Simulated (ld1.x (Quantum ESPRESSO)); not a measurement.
# Pseudopotential generation for strontium: ultrasoft, PBE

Aim: build the potential from the settings below, then test how well it stands in for the atom: other configurations, scattering, ghost states and the plane-wave cutoff that it needs.

Program: ld1.x (Quantum ESPRESSO) 7.5. Reference atom: PBE, scalar-relativistic, spherical and spin-unpolarised. All values are calculated.

### Step 1. The design

The settings as typed:

```json
{"element": "strontium (Sr, Z = 38)", "type": "ultrasoft", "frozen core": "[Ar] 3d10", "valence charge": "10", "reference configuration": "4s2 4p6 4d0 5s1 5p0 (charge +1)", "partial waves": "4s (bound): rcut 2.05, rcutus 2.35 bohr; 5s (bound): rcut 2.05, rcutus 2.35 bohr; 4p (bound): rcut 2.05, rcutus 2.25 bohr; 5p (bound, empty): rcut 2.05, rcutus 2.25 bohr; 4d (bound, empty): rcut 3.15, rcutus 3.60 bohr; 4d channel at 0.55 Ry: rcut 3.15, rcutus 3.60 bohr", "local potential": "all-electron potential smoothed inside 2.30 bohr (lloc = -1)", "core correction": "Bessel-smoothed model core inside 2.05 bohr", "augmentation charge": "PSQ, inside the norm-conserving radii"}
```

The nodes and maxima of the atom's own shells, from an earlier all-electron run, set the scale for the radii.

All-electron outer shells of the reference configuration (PBE, scalar-relativistic, ld1.x):

```csv
shell,level (eV),outermost node (bohr),outermost maximum (bohr)
3p,-262.56,0.19,0.43
3d,-134.42,–,0.38
4s,-47.23,0.59,1.19
4p,-29.11,0.61,1.33
5s,-8.35,1.64,3.45
4d,-6.79,0.65,1.99
5p,-5.42,1.92,4.26
```

### Step 2. The generation run

Sr.in

```
 &input
   title='Sr', zed=38., rel=1, dft='PBE', iswitch=3,
   config='[Kr] 4d0 5s1 5p0',
   nld=3, rlderiv=3.90, eminld=-5.0, emaxld=5.0, deld=0.02
 /
 &inputp
   pseudotype=3, tm=.true., lloc=-1, rcloc=2.30,
   nlcc=.true., new_core_ps=.true., rcore=2.05,
   which_augfun='PSQ', rmatch_augfun_nc=.true.,
   file_pseudopw='Sr.UPF', file_wfcaegen='ae.wfc', file_wfcncgen='nc.wfc', file_beta='beta', file_chi='chi', file_wfcusgen='us.wfc'
 /
6
4S  1  0   2.00   0.00  2.05  2.35  0.0
5S  2  0   1.00   0.00  2.05  2.35  0.0
4P  2  1   6.00   0.00  2.05  2.25  0.0
5P  3  1   0.00   0.00  2.05  2.25  0.0
4D  3  2   0.00   0.00  3.15  3.60  0.0
4D  3  2   0.00   0.55  3.15  3.60  0.0
 &test
   configts(1)='4s2 4p6 4d0 5s1 5p0'
 /
```

Run with:

```console
$ ld1.x < Sr.in > Sr.out
```

The output, Sr.out (without the banner and most projector matrices):

```text
     Program LD1 v.7.5
     --------------------------- All-electron run ----------------------------

     Sr
     scalar relativistic calculation

     atomic number is 38.00
     dft =PBE   lsd =0 sic =0 latt =0  beta=0.20 tr2=1.0E-14
     Exchange-correlation= PBE
                           (   1   4   3   4   0   0   0)
     mesh =1221 r(mesh) = 100.72700 a.u. xmin = -7.00 dx = 0.01250
     1 Ry =  13.60569312 eV, c = 137.03599908

     n l     nl                  e(Ry)          e(Ha)          e(eV)
     1 0     1S 1( 2.00)     -1171.8515      -585.9257    -15943.8517
     2 0     2S 1( 2.00)      -159.0841       -79.5421     -2164.4495
     2 1     2P 1( 6.00)      -141.4051       -70.7025     -1923.9138
     3 0     3S 1( 2.00)       -25.0034       -12.5017      -340.1885
     3 1     3P 1( 6.00)       -19.2979        -9.6490      -262.5617
     4 0     4S 1( 2.00)        -3.4714        -1.7357       -47.2312
     4 1     4P 1( 6.00)        -2.1398        -1.0699       -29.1136
     3 2     3D 1(10.00)        -9.8799        -4.9399      -134.4223
     4 2     4D 1( 0.00)        -0.4990        -0.2495        -6.7897
     5 0     5S 1( 1.00)        -0.6136        -0.3068        -8.3480
     5 1     5P 1( 0.00)        -0.3986        -0.1993        -5.4228

     final scf error:  4.8E-15 reached in  29 iterations

     Etot =   -6358.557701 Ry,   -3179.278851 Ha,  -86512.584789 eV

     Ekin =    6520.645575 Ry,    3260.322787 Ha,   88717.902651 eV
     Encl =  -15296.270640 Ry,   -7648.135320 Ha, -208116.364255 eV
     Eh   =    2626.620654 Ry,    1313.310327 Ha,   35736.994572 eV
     Exc  =    -209.553290 Ry,    -104.776645 Ha,   -2851.117758 eV

     normalization and overlap integrals

     s(1S/1S) =  1.000000  <r> =   0.0392  <r2> =    0.0021  r(max) =   0.0257
     s(2S/2S) =  1.000000  <r> =   0.1725  <r2> =    0.0351  r(max) =   0.1459
     s(2P/2P) =  1.000000  <r> =   0.1504  <r2> =    0.0277  r(max) =   0.1165
     s(3S/3S) =  1.000000  <r> =   0.4920  <r2> =    0.2779  r(max) =   0.4382
     s(3P/3P) =  1.000000  <r> =   0.4985  <r2> =    0.2901  r(max) =   0.4328
     s(4S/4S) =  1.000000  <r> =   1.3555  <r2> =    2.0880  r(max) =   1.1911
     s(4P/4P) =  1.000000  <r> =   1.5609  <r2> =    2.8053  r(max) =   1.3330
     s(3D/3D) =  1.000000  <r> =   0.4983  <r2> =    0.3027  r(max) =   0.3772
     s(4D/4D) =  1.000000  <r> =   2.7986  <r2> =    9.5992  r(max) =   1.9886
     s(5S/5S) =  1.000000  <r> =   3.8975  <r2> =   17.1321  r(max) =   3.4467
     s(5P/5P) =  1.000000  <r> =   4.8853  <r2> =   26.9204  r(max) =   4.2627

     ------------------------ End of All-electron run ------------------------

     --------------------- Generating US pseudopotential ---------------------

      Generating local potential from pseudized AE potential:
      Matching radius rcloc =   2.3000

      Local pseudo, rcloc= 2.310 Estimated cut-off energy=     4.47 Ry

      Computing core charge for nlcc:

       r > 2.06 : true rho core
      Core charge pseudized with two Bessel functions
      Integrated core pseudo-charge :   0.12
      Wfc-us  4S rcutus= 2.369  Estimated cut-off energy=     9.92 Ry
      Wfc-us  5S rcutus= 2.369  Estimated cut-off energy=    20.37 Ry
      Wfc-us  4P rcutus= 2.253  Estimated cut-off energy=    16.41 Ry
      Wfc-us  5P rcutus= 2.253  Estimated cut-off energy=    29.51 Ry
      Wfc-us  4D rcutus= 3.623  Estimated cut-off energy=     8.83 Ry
      Wfc-us  4D rcutus= 3.623  Estimated cut-off energy=     7.67 Ry

      Problem with multipole  5  2:  5  2 l3=  4      0.0000133

     Q pseudized with Bessel functions
     Expected ecutrho=     101.7976 due to l1=  1   l2=  2

     ------------------- End of pseudopotential generation -------------------

     [... the all-electron block is printed once more ...]


     Computing logarithmic derivative in   3.88135
     Computing logarithmic derivative in   3.88135
     Computing the partial wave expansion
     R is outside the sphere for l=    0 j= 0.00
     R is outside the sphere for l=    0 j= 0.00
     R is outside the sphere for l=    1 j= 0.00
     R is outside the sphere for l=    1 j= 0.00
     R is outside the sphere for l=    2 j= 0.00
     R is outside the sphere for l=    2 j= 0.00

     ---------------------- Testing the pseudopotential ----------------------

     Sr
     scalar relativistic calculation

     atomic number is 38.00   valence charge is 10.00
     dft =PBE   lsd =0 sic =0 latt =0  beta=0.20 tr2=1.0E-14
     mesh =1221 r(mesh) = 100.72700 xmin = -7.00 dx = 0.01250

     n l     nl             e AE (Ry)        e PS (Ry)    De AE-PS (Ry)
     1 0     4S   1( 2.00)       -3.47143       -3.47141       -0.00002
     2 1     4P   1( 6.00)       -2.13981       -2.13979       -0.00002
     3 2     4D   1( 0.00)       -0.49904       -0.49903       -0.00001
     2 0     5S   1( 1.00)       -0.61357       -0.61356       -0.00001
     3 1     5P   1( 0.00)       -0.39857       -0.39856       -0.00000

     eps = 4.1E-15  iter =  4

     Etot =   -6358.557701 Ry,   -3179.278851 Ha,  -86512.584789 eV
     Etotps =   -61.797661 Ry,     -30.898831 Ha,    -840.800012 eV

     Ekin =      18.570783 Ry,       9.285392 Ha,     252.668377 eV
     Encl =    -113.602158 Ry,     -56.801079 Ha,   -1545.636106 eV
     Ehrt =      43.665317 Ry,      21.832659 Ha,     594.096905 eV
     Ecxc =      -8.233148 Ry,      -4.116574 Ha,    -112.017684 eV
     (Ecc =      -0.049879 Ry,      -0.024940 Ha,      -0.678643 eV)
     Epseu=      -2.198455 Ry,      -1.099227 Ha,     -29.911503 eV

     ---------------------- End of pseudopotential test ----------------------
```

Run time: 1.6 s. Hardware: 1 thread of Neoverse-V2, shared host. This counts the later configuration tests of the new file too.

Partial waves on a coarse radial grid (AE all-electron, PS pseudo):

| r (bohr) | 4d AE | 4d PS |
| --- | --- | --- |
| 0.180 | -0.1677 | 0.0008 |
| 0.360 | -0.2341 | 0.0064 |
| 0.540 | -0.1092 | 0.0209 |
| 0.720 | 0.0685 | 0.0471 |
| 0.900 | 0.2340 | 0.0860 |
| 1.080 | 0.3678 | 0.1371 |
| 1.260 | 0.4670 | 0.1977 |
| 1.440 | 0.5346 | 0.2640 |
| 1.620 | 0.5763 | 0.3312 |
| 1.800 | 0.5981 | 0.3943 |
| 1.980 | 0.6049 | 0.4488 |
| 2.160 | 0.6010 | 0.4913 |
| 2.340 | 0.5896 | 0.5196 |
| 2.520 | 0.5730 | 0.5334 |
| 2.700 | 0.5528 | 0.5337 |
| 2.880 | 0.5303 | 0.5231 |
| 3.060 | 0.5063 | 0.5046 |
| 3.240 | 0.4816 | 0.4816 |
| 3.420 | 0.4565 | 0.4566 |
| 3.600 | 0.4314 | 0.4314 |
| 3.780 | 0.4066 | 0.4066 |
| 3.960 | 0.3820 | 0.3820 |
| 4.140 | 0.3579 | 0.3579 |
| 4.320 | 0.3344 | 0.3344 |
| 4.500 | 0.3117 | 0.3117 |
| 4.680 | 0.2898 | 0.2898 |

### Step 3. Transferability test

Sr.test.in

```
 &input
   title='Sr', zed=38., rel=1, dft='PBE', iswitch=2,
   config='[Kr] 4d0 5s1 5p0'
 /
 &test
   file_pseudo='Sr.UPF', nconf=8,
   configts(1)='4s2 4p6 4d0 5s1 5p0',
   configts(2)='4s2 4p6 4d0 5s2 5p0',
   configts(3)='4s2 4p6 4d0 5s0 5p0',
   configts(4)='4s2 4p6 4d0 5s1.5 5p0',
   configts(5)='4s2 4p6 4d1 5s1 5p0',
   configts(6)='4s2 4p6 4d0.5 5s1.5 5p0',
   configts(7)='4s2 4p6 4d0 5s1 5p1',
   configts(8)='4s2 4p6 4d0 5s0 5p2'
 /
```

Run with:

```console
$ ld1.x < Sr.test.in > Sr.test.out
```

Sr.test.out, the pseudopotential blocks:

```text
     ---------------------- Testing the pseudopotential ----------------------

     Sr
     scalar relativistic calculation

     atomic number is 38.00   valence charge is 10.00
     dft =PBE   lsd =0 sic =0 latt =0  beta=0.20 tr2=1.0E-14
     mesh =1221 r(mesh) = 100.72700 xmin = -7.00 dx = 0.01250

     n l     nl             e AE (Ry)        e PS (Ry)    De AE-PS (Ry)
     1 0     4S   1( 2.00)       -3.47143       -3.47141       -0.00002
     2 1     4P   1( 6.00)       -2.13981       -2.13979       -0.00002
     3 2     4D   1( 0.00)       -0.49904       -0.49903       -0.00001
     2 0     5S   1( 1.00)       -0.61357       -0.61356       -0.00001
     3 1     5P   1( 0.00)       -0.39857       -0.39856       -0.00000

     eps = 4.0E-15  iter =  4

     Etot =   -6358.557701 Ry,   -3179.278851 Ha,  -86512.584789 eV
     Etotps =   -61.797661 Ry,     -30.898831 Ha,    -840.800012 eV

     Ekin =      18.570783 Ry,       9.285392 Ha,     252.668377 eV
     Encl =    -113.602158 Ry,     -56.801079 Ha,   -1545.636107 eV
     Ehrt =      43.665317 Ry,      21.832659 Ha,     594.096905 eV
     Ecxc =      -8.233148 Ry,      -4.116574 Ha,    -112.017684 eV
     (Ecc =      -0.049879 Ry,      -0.024940 Ha,      -0.678643 eV)
     Epseu=      -2.198455 Ry,      -1.099227 Ha,     -29.911503 eV

     ---------------------- End of pseudopotential test ----------------------

     ---------------------- Testing the pseudopotential ----------------------

     Sr
     [...]
     n l     nl             e AE (Ry)        e PS (Ry)    De AE-PS (Ry)
     1 0     4S   1( 2.00)       -3.00610       -3.00471       -0.00139
     2 1     4P   1( 6.00)       -1.67738       -1.67706       -0.00032
     3 2     4D   1( 0.00)       -0.09418       -0.09473        0.00055
     2 0     5S   1( 2.00)       -0.25916       -0.25908       -0.00008
     3 1     5P   1( 0.00)       -0.09440       -0.09457        0.00017

     eps = 2.9E-15  iter = 10

     Etot =   -6358.990249 Ry,   -3179.495124 Ha,  -86518.469900 eV
     Etotps =   -62.230154 Ry,     -31.115077 Ha,    -846.684376 eV
     dEtot_ae =      -0.432548 Ry
     dEtot_ps =      -0.432493 Ry,   Delta E=      -0.000055 Ry

     [...]
     ---------------------- End of pseudopotential test ----------------------

     ---------------------- Testing the pseudopotential ----------------------

     Sr
     [...]
     n l     nl             e AE (Ry)        e PS (Ry)    De AE-PS (Ry)
     1 0     4S   1( 2.00)       -4.02216       -4.02791        0.00576  !
     2 1     4P   1( 6.00)       -2.68392       -2.68662        0.00270
     3 2     4D   1( 0.00)       -0.97686       -0.97622       -0.00064
     2 0     5S   1( 0.00)       -0.99935       -1.00073        0.00139
     3 1     5P   1( 0.00)       -0.72096       -0.72077       -0.00019

     eps = 1.1E-16  iter =  7

     Etot =   -6357.748724 Ry,   -3178.874362 Ha,  -86501.578090 eV
     Etotps =   -60.988148 Ry,     -30.494074 Ha,    -829.786029 eV
     dEtot_ae =       0.808977 Ry
     dEtot_ps =       0.809513 Ry,   Delta E=      -0.000535 Ry

     [...]
     ---------------------- End of pseudopotential test ----------------------

     ---------------------- Testing the pseudopotential ----------------------

     Sr
     [...]
     n l     nl             e AE (Ry)        e PS (Ry)    De AE-PS (Ry)
     1 0     4S   1( 2.00)       -3.22695       -3.22596       -0.00100
     2 1     4P   1( 6.00)       -1.89714       -1.89684       -0.00029
     3 2     4D   1( 0.00)       -0.28596       -0.28630        0.00034
     2 0     5S   1( 1.50)       -0.43071       -0.43061       -0.00010
     3 1     5P   1( 0.00)       -0.24050       -0.24062        0.00011

     eps = 3.8E-15  iter = 11

     Etot =   -6358.818329 Ry,   -3179.409165 Ha,  -86516.130813 eV
     Etotps =   -62.058272 Ry,     -31.029136 Ha,    -844.345804 eV
     dEtot_ae =      -0.260628 Ry
     dEtot_ps =      -0.260611 Ry,   Delta E=      -0.000017 Ry

     [...]
     ---------------------- End of pseudopotential test ----------------------

     ---------------------- Testing the pseudopotential ----------------------

     Sr
     [...]
     n l     nl             e AE (Ry)        e PS (Ry)    De AE-PS (Ry)
     1 0     4S   1( 2.00)       -2.93437       -2.93887        0.00449
     2 1     4P   1( 6.00)       -1.61214       -1.61452        0.00238
     3 2     4D   1( 1.00)       -0.06696       -0.06735        0.00039
     2 0     5S   1( 1.00)       -0.24182       -0.24158       -0.00024
     3 1     5P   1( 0.00)       -0.08957       -0.08906       -0.00051

     eps = 4.8E-15  iter = 17

     Etot =   -6358.819402 Ry,   -3179.409701 Ha,  -86516.145411 eV
     Etotps =   -62.059875 Ry,     -31.029937 Ha,    -844.367612 eV
     dEtot_ae =      -0.261701 Ry
     dEtot_ps =      -0.262214 Ry,   Delta E=       0.000513 Ry

     [...]
     ---------------------- End of pseudopotential test ----------------------

     ---------------------- Testing the pseudopotential ----------------------

     Sr
     [...]
     n l     nl             e AE (Ry)        e PS (Ry)    De AE-PS (Ry)
     1 0     4S   1( 2.00)       -2.96274       -2.96458        0.00184
     2 1     4P   1( 6.00)       -1.63769       -1.63894        0.00125
     3 2     4D   1( 0.50)       -0.07617       -0.07678        0.00061
     2 0     5S   1( 1.50)       -0.24765       -0.24755       -0.00010
     3 1     5P   1( 0.00)       -0.09002       -0.08985       -0.00016

     eps = 9.7E-15  iter = 14

     Etot =   -6358.906033 Ry,   -3179.453017 Ha,  -86517.324087 eV
     Etotps =   -62.146223 Ry,     -31.073111 Ha,    -845.542436 eV
     dEtot_ae =      -0.348332 Ry
     dEtot_ps =      -0.348562 Ry,   Delta E=       0.000230 Ry

     [...]
     ---------------------- End of pseudopotential test ----------------------

     ---------------------- Testing the pseudopotential ----------------------

     Sr
     [...]
     n l     nl             e AE (Ry)        e PS (Ry)    De AE-PS (Ry)
     1 0     4S   1( 2.00)       -3.10338       -3.10543        0.00205
     2 1     4P   1( 6.00)       -1.77262       -1.77361        0.00098
     3 2     4D   1( 0.00)       -0.15954       -0.15943       -0.00011
     2 0     5S   1( 1.00)       -0.30726       -0.30740        0.00014
     3 1     5P   1( 1.00)       -0.13417       -0.13416       -0.00000

     eps = 9.5E-15  iter =  7

     Etot =   -6358.821266 Ry,   -3179.410633 Ha,  -86516.170764 eV
     Etotps =   -62.061242 Ry,     -31.030621 Ha,    -844.386212 eV
     dEtot_ae =      -0.263564 Ry
     dEtot_ps =      -0.263581 Ry,   Delta E=       0.000017 Ry

     [...]
     ---------------------- End of pseudopotential test ----------------------

     ---------------------- Testing the pseudopotential ----------------------

     Sr
     [...]
     n l     nl             e AE (Ry)        e PS (Ry)    De AE-PS (Ry)
     1 0     4S   1( 2.00)       -3.19309       -3.20069        0.00761  !
     2 1     4P   1( 6.00)       -1.86001       -1.86381        0.00380
     3 2     4D   1( 0.00)       -0.21958       -0.21916       -0.00042
     2 0     5S   1( 0.00)       -0.34784       -0.34870        0.00086
     3 1     5P   1( 2.00)       -0.16686       -0.16692        0.00005

     eps = 1.3E-15  iter =  9

     Etot =   -6358.644305 Ry,   -3179.322153 Ha,  -86513.763095 eV
     Etotps =   -61.883823 Ry,     -30.941911 Ha,    -841.972304 eV
     dEtot_ae =      -0.086604 Ry
     dEtot_ps =      -0.086162 Ry,   Delta E=      -0.000442 Ry

     [...]
     ---------------------- End of pseudopotential test ----------------------
```

Energies count from the reference configuration 4s2 4p6 4d0 5s1 5p0; the error is all-electron less pseudo.

| valence configuration | charge | ΔE all-electron (eV) | error AE − PS (meV) |
| --- | --- | --- | --- |
| 4s2 4p6 4d0 5s2 5p0 | 0 | -5.885 | -0.7 |
| 4s2 4p6 4d0 5s0 5p0 | +2 | 11.007 | -7.3 |
| 4s2 4p6 4d0 5s1.5 5p0 | +0.5 | -3.546 | -0.2 |
| 4s2 4p6 4d1 5s1 5p0 | 0 | -3.561 | +7.0 |
| 4s2 4p6 4d0.5 5s1.5 5p0 | 0 | -4.739 | +3.1 |
| 4s2 4p6 4d0 5s1 5p1 | 0 | -3.586 | +0.2 |
| 4s2 4p6 4d0 5s0 5p2 | 0 | -1.178 | -6.0 |

### Step 4. Logarithmic derivatives

Taken from the files of the generation run. The phase is arctan(r·u′/u) with u = r·R, unwrapped, with energies in Ry. A pole is an energy at which the radial function vanishes at the test radius. The pseudo phase is shifted by a multiple of π to meet the all-electron one at the reference energy. Levels narrower than the energy grid can be missing from the poles. The last column is the largest difference on the grid between −1 and +1 Ry.

```tsv
channel	radius (bohr)	reference (Ry)	poles AE	poles PS	window around the reference with phases within 0.05 rad (Ry)	largest difference near zero (rad)
s	3.88	-0.61	-3.47, 0.27, 4.26	-3.47, 0.27, 4.40	below 1.8	0.002
p	3.88	-0.40	-2.12, 0.94	-2.12, 0.86, 2.78	below 1.3	0.019
d	3.88	-0.50	-0.27, 2.30	-0.27, 2.03	below 2.2	0.024
```

Phases (rad) along the scan:

| E (Ry) | d AE | d PS | s AE | s PS |
| --- | --- | --- | --- | --- |
| -5.00 | 1.450 | 1.450 | 1.443 | 1.443 |
| -4.48 | 1.442 | 1.442 | 1.434 | 1.434 |
| -3.96 | 1.433 | 1.433 | 1.422 | 1.422 |
| -3.44 | 1.422 | 1.421 | -1.703 | -1.703 |
| -2.92 | 1.407 | 1.406 | -1.750 | -1.750 |
| -2.40 | 1.386 | 1.385 | -1.781 | -1.781 |
| -1.88 | 1.353 | 1.352 | -1.833 | -1.833 |
| -1.36 | 1.291 | 1.290 | -1.950 | -1.950 |
| -0.84 | 1.066 | 1.063 | -2.543 | -2.543 |
| -0.32 | -1.507 | -1.508 | -4.411 | -4.411 |
| 0.20 | -1.864 | -1.865 | -4.695 | -4.695 |
| 0.72 | -2.737 | -2.742 | -4.811 | -4.810 |
| 1.24 | -4.375 | -4.398 | -4.940 | -4.937 |
| 1.76 | -4.615 | -4.646 | -5.331 | -5.299 |
| 2.28 | -4.710 | -4.768 | -7.208 | -7.138 |
| 2.80 | -4.780 | -4.947 | -7.651 | -7.634 |
| 3.32 | -4.869 | -6.569 | -7.764 | -7.753 |
| 3.84 | -5.105 | -7.625 | -7.821 | -7.812 |
| 4.36 | -6.971 | -7.751 | -7.861 | -7.851 |
| 4.88 | -7.636 | -7.805 | -7.898 | -7.884 |

### Step 5. Cutoff and ghost test in a Bessel basis

A separate test, outside the generator: the pseudo-atom's Hamiltonian at the reference potential is diagonalised in spherical Bessel functions j_l(qr) that vanish at 20 bohr, with q² up to the cutoff.

All-electron valence levels (Ry): 4s -3.4714, 5s -0.6136, 4p -2.1398, 5p -0.3986, 4d -0.4990. The lowest levels of each channel (Ry) by cutoff; the last column sums, over occupied levels, occupation times the distance from the level at 400 Ry. A positive value at high cutoff is not a bound level.

| cutoff (Ry) | s #1 | s #2 | p #1 | p #2 | d #1 | f #1 | Σ f·Δε (mRy) |
| --- | --- | --- | --- | --- | --- | --- | --- |
| 8 | -3.4679 | -0.5930 | -2.0883 | -0.3741 | -0.4989 | -0.0819 | 336.8 |
| 10 | -3.4708 | -0.6011 | -2.1195 | -0.3807 | -0.4989 | -0.0819 | 135.5 |
| 12 | -3.4712 | -0.6075 | -2.1332 | -0.3858 | -0.4990 | -0.0820 | 46.1 |
| 15 | -3.4712 | -0.6115 | -2.1391 | -0.3922 | -0.4990 | -0.0820 | 6.7 |
| 18 | -3.4714 | -0.6134 | -2.1395 | -0.3956 | -0.4990 | -0.0820 | 2.4 |
| 21 | -3.4714 | -0.6134 | -2.1395 | -0.3976 | -0.4990 | -0.0820 | 2.1 |
| 25 | -3.4714 | -0.6135 | -2.1397 | -0.3985 | -0.4990 | -0.0820 | 0.9 |
| 30 | -3.4714 | -0.6135 | -2.1398 | -0.3985 | -0.4990 | -0.0820 | 0.2 |
| 35 | -3.4714 | -0.6136 | -2.1398 | -0.3985 | -0.4990 | -0.0820 | 0.2 |
| 400 | -3.4714 | -0.6136 | -2.1398 | -0.3986 | -0.4990 | -0.0820 | 0.0 |

The sum stays within 10 mRy from 15 Ry and within 1 mRy from 25 Ry. The sum leaves out empty levels, which can need more. Ghost test: no level below the all-electron spectrum of its channel (s, p, d, f tested).

### Step 6. What came out

| quantity | value |
| --- | --- |
| cutoffs for 10 and 1 mRy, occupied levels | 15 Ry and 25 Ry |
| bound ghosts | none found |
| largest test error (AE − PS) | -7.3 meV, for 4s2 4p6 4d0 5s0 5p0 |
| largest phase difference near zero energy, channels read | 0.024 rad |
| lowest eigenvalue of the overlap (Bessel basis) | 0.002 (p) |
| density cutoff estimated by the generator | 102 Ry |

**Reading.** The overlap operator is nearly singular (0.002). The worst unpolarised test, 4s2 4p6 4d0 5s0 5p0, is off by 7.3 meV on 11.0 eV; by total energies transferability rates as good. It counts as soft on the atom at that tolerance, with 15 Ry needed at the looser tolerance. No bound ghost shows below the valence levels. Near zero energy the phases of the channels with partial waves agree within 0.024 rad. These are tests on the free atom; a crystal test is still owed.
